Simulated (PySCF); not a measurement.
# C3H9Ce (Ce(CH3)3): the cost of one run

Program: PySCF 2.14.0. Level of theory: B3LYP, Ce lcecp-1-SVP with ECP47, C def2-SVP, H def2-SVP; scalar-relativistic core potentials, no spin–orbit coupling. These are calculated values, not measurements.

2 further runs of the same task are left out: 1 for a known fault of the program, 1 that didn't finish.

**1. The system as given**

13 atoms, charge 0, spin multiplicity 1.

Bond lengths: Ce1–C2 2.534 Å, Ce1–C6 2.534 Å, Ce1–C10 2.534 Å, C2–H3 1.090 Å, C2–H4 1.090 Å, C2–H5 1.090 Å, C6–H7 1.090 Å, C6–H8 1.090 Å, C6–H9 1.090 Å, C10–H11 1.090 Å, C10–H12 1.090 Å, C10–H13 1.090 Å. Angles: C2–Ce1–C6 120.0°, C2–Ce1–C10 120.0°, C6–Ce1–C10 120.0°, Ce1–C2–H3 109.5°, Ce1–C2–H4 109.5°, Ce1–C2–H5 109.5°, H3–C2–H4 109.5°, H3–C2–H5 109.5°, H4–C2–H5 109.5°, Ce1–C6–H7 109.5°, Ce1–C6–H8 109.5°, Ce1–C6–H9 109.5°, H7–C6–H8 109.5°, H7–C6–H9 109.5°, H8–C6–H9 109.5°, Ce1–C10–H11 109.5°, Ce1–C10–H12 109.5°, Ce1–C10–H13 109.5° and more.

Coordinates:

```csv
atom,x (Å),y (Å),z (Å)
Ce1,0.00000,0.00000,0.00000
C2,2.53410,0.00000,0.00000
H3,2.89740,0.51380,-0.89000
H4,2.89740,0.51380,0.89000
H5,2.89740,-1.02770,0.00000
C6,-1.26710,2.19460,0.00000
H7,-1.89370,2.25230,-0.89000
H8,-1.89370,2.25230,0.89000
H9,-0.55870,3.02310,0.00000
C10,-1.26710,-2.19460,0.00000
H11,-1.00370,-2.76620,-0.89000
H12,-1.00370,-2.76620,0.89000
H13,-2.33870,-1.99540,0.00000
```

Formal oxidation states: Ce +3. Each metal's 1 4f electrons lie in its core potential, so multiplicities, spins and levels count the valence alone.

**2. SCF at the start, singlet**

Contents of run.py (the lines that set the calculation):

```python
mol = gto.M(atom='''
Ce     0.00000     0.00000     0.00000
C      2.53410     0.00000     0.00000
H      2.89740     0.51380    -0.89000
H      2.89740     0.51380     0.89000
H      2.89740    -1.02770     0.00000
C     -1.26710     2.19460     0.00000
H     -1.89370     2.25230    -0.89000
H     -1.89370     2.25230     0.89000
H     -0.55870     3.02310     0.00000
C     -1.26710    -2.19460     0.00000
H     -1.00370    -2.76620    -0.89000
H     -1.00370    -2.76620     0.89000
H     -2.33870    -1.99540     0.00000''',
    basis={'Ce': 'lcecp-1-SVP', 'C': 'def2-SVP', 'H': 'def2-SVP'},
    ecp={'Ce': 'lcecp-1-SVP'},
    charge=0, spin=0)
mf = dft.RKS(mol, xc='B3LYP')
mf.grids.atom_grid = (50, 194)  # f atoms: unpruned, at least (60, 302)
mf = mf.density_fit()  # fitting sets: Ce AutoAux, C def2-universal-JKFIT, H def2-universal-JKFIT
mf.conv_tol = 1e-08; mf.max_cycle = 55
mf.kernel(dm0)  # dm0: free metal ions and neutral atoms
```

On the command line:

```
$ OMP_NUM_THREADS=2 python run.py
```

What time and memory should one allow on 2 threads of Intel Xeon Platinum 8259CL at 2.50GHz (Skylake/Cascade Lake), shared host?

About 5.7 s, with a peak of 0.79 GiB.
